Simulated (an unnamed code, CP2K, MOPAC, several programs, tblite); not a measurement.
# Many methods on one cell: CaTiN₂ (ordering on rocksalt)

An ordered 8-atom cell of CaTiN₂ on the rocksalt lattice (I4_1/amd), relaxed with r2SCAN in the unnamed code, was computed with several methods. Space group I4_1/amd (No. 141), tetragonal; conventional cell a = 4.557 Å, c = 9.001 Å, 11.68 Å³ an atom. Ca has 6 N at 2.29–2.48 Å; N has 3 Ti at 2.02–2.29 Å and 3 Ca at 2.29–2.48 Å; Ti has 6 N at 2.02–2.29 Å. Values at 0 K without nuclear motion; spin polarisation is off, and the phase may be a hypothetical one.

Space group I4_1/amd:1 (No. 141). a = 4.557 Å, b = 4.557 Å, c = 9.001 Å, α = 90.00°, β = 90.00°, γ = 90.00°
```tsv
atom	site	symmetry	x	y	z
Ca	4a	-4m2	0.0000	0.5000	0.2500
N	8e	2mm.	0.5000	0.0000	0.4743
Ti	4b	-4m2	0.5000	0.0000	0.2500
```

Gaps and times are for a single point on this cell; volume and bulk modulus come from each method's own relaxation or energy curve at fixed shape, which is too stiff where a cell has free coordinates or axes. Times are rough, from shared hosts (Arm Neoverse V2), and each method has its own mesh and cell size. A double dagger marks a value from a curve with shape and coordinates held. PM6 (MOPAC), PM7 (MOPAC), GFN1-xTB (tblite), GFN2-xTB (tblite) treat a cluster of cells at its zone centre, which samples few k points: where these miss a band edge, the gap comes out too large for that reason alone. Gaps from k meshes are read at a limited set of points (mesh, symmetry points, PBE's band edges), so each method's own least gap may be somewhat smaller. xTB and the PM methods were fitted mostly to molecules, and can miss a solid's gap by electronvolts. Minimal bases can be far off for gaps. d marks a direct gap, i an indirect one (no mark: not told apart), a dash a value that wasn't computed or didn't pass its checks.

| method | kind | gap (eV) | own volume (Å³/atom) | bulk modulus (GPa) | atoms computed | processor time |
| --- | --- | --- | --- | --- | --- | --- |
| light PBE (260 eV, its own mesh) | light plane-wave | overlap 0.23 | – | – | 8 | 2.6 s |
| GFN1-xTB (tblite) | tight binding | 0 | – | – | 64 | – |
| GFN2-xTB (tblite) | tight binding | 0.45 | – | – | 64 | – |
| PBE | semilocal | overlap 0.21 | 11.82 | 175‡ | 8 | 15 s |
| PM6 (MOPAC) | semi-empirical | 6.20 | – | – | 64 | – |
| PM7 (MOPAC) | semi-empirical | 3.48 | – | – | 64 | – |
| r2SCAN | semilocal | overlap 0.04 | 11.68 | 189‡ | 8 | 36 s |
| PBE/SZV (CP2K) | small basis | overlap 0.19 | 12.67‡ | 156‡ | 8 | – |
| PBE/DZVP (CP2K) | small basis | overlap 0.23 | 11.88‡ | 173‡ | 8 | – |

Volumes against r2SCAN's: PBE +1.2 %.

With PBE and r2SCAN the bands overlap or touch, or nearly. Semilocal functionals can close a real gap, so this doesn't show a metal; small gaps of other methods may in turn close between the points read or with spin-orbit coupling, and the solid may be a semimetal.
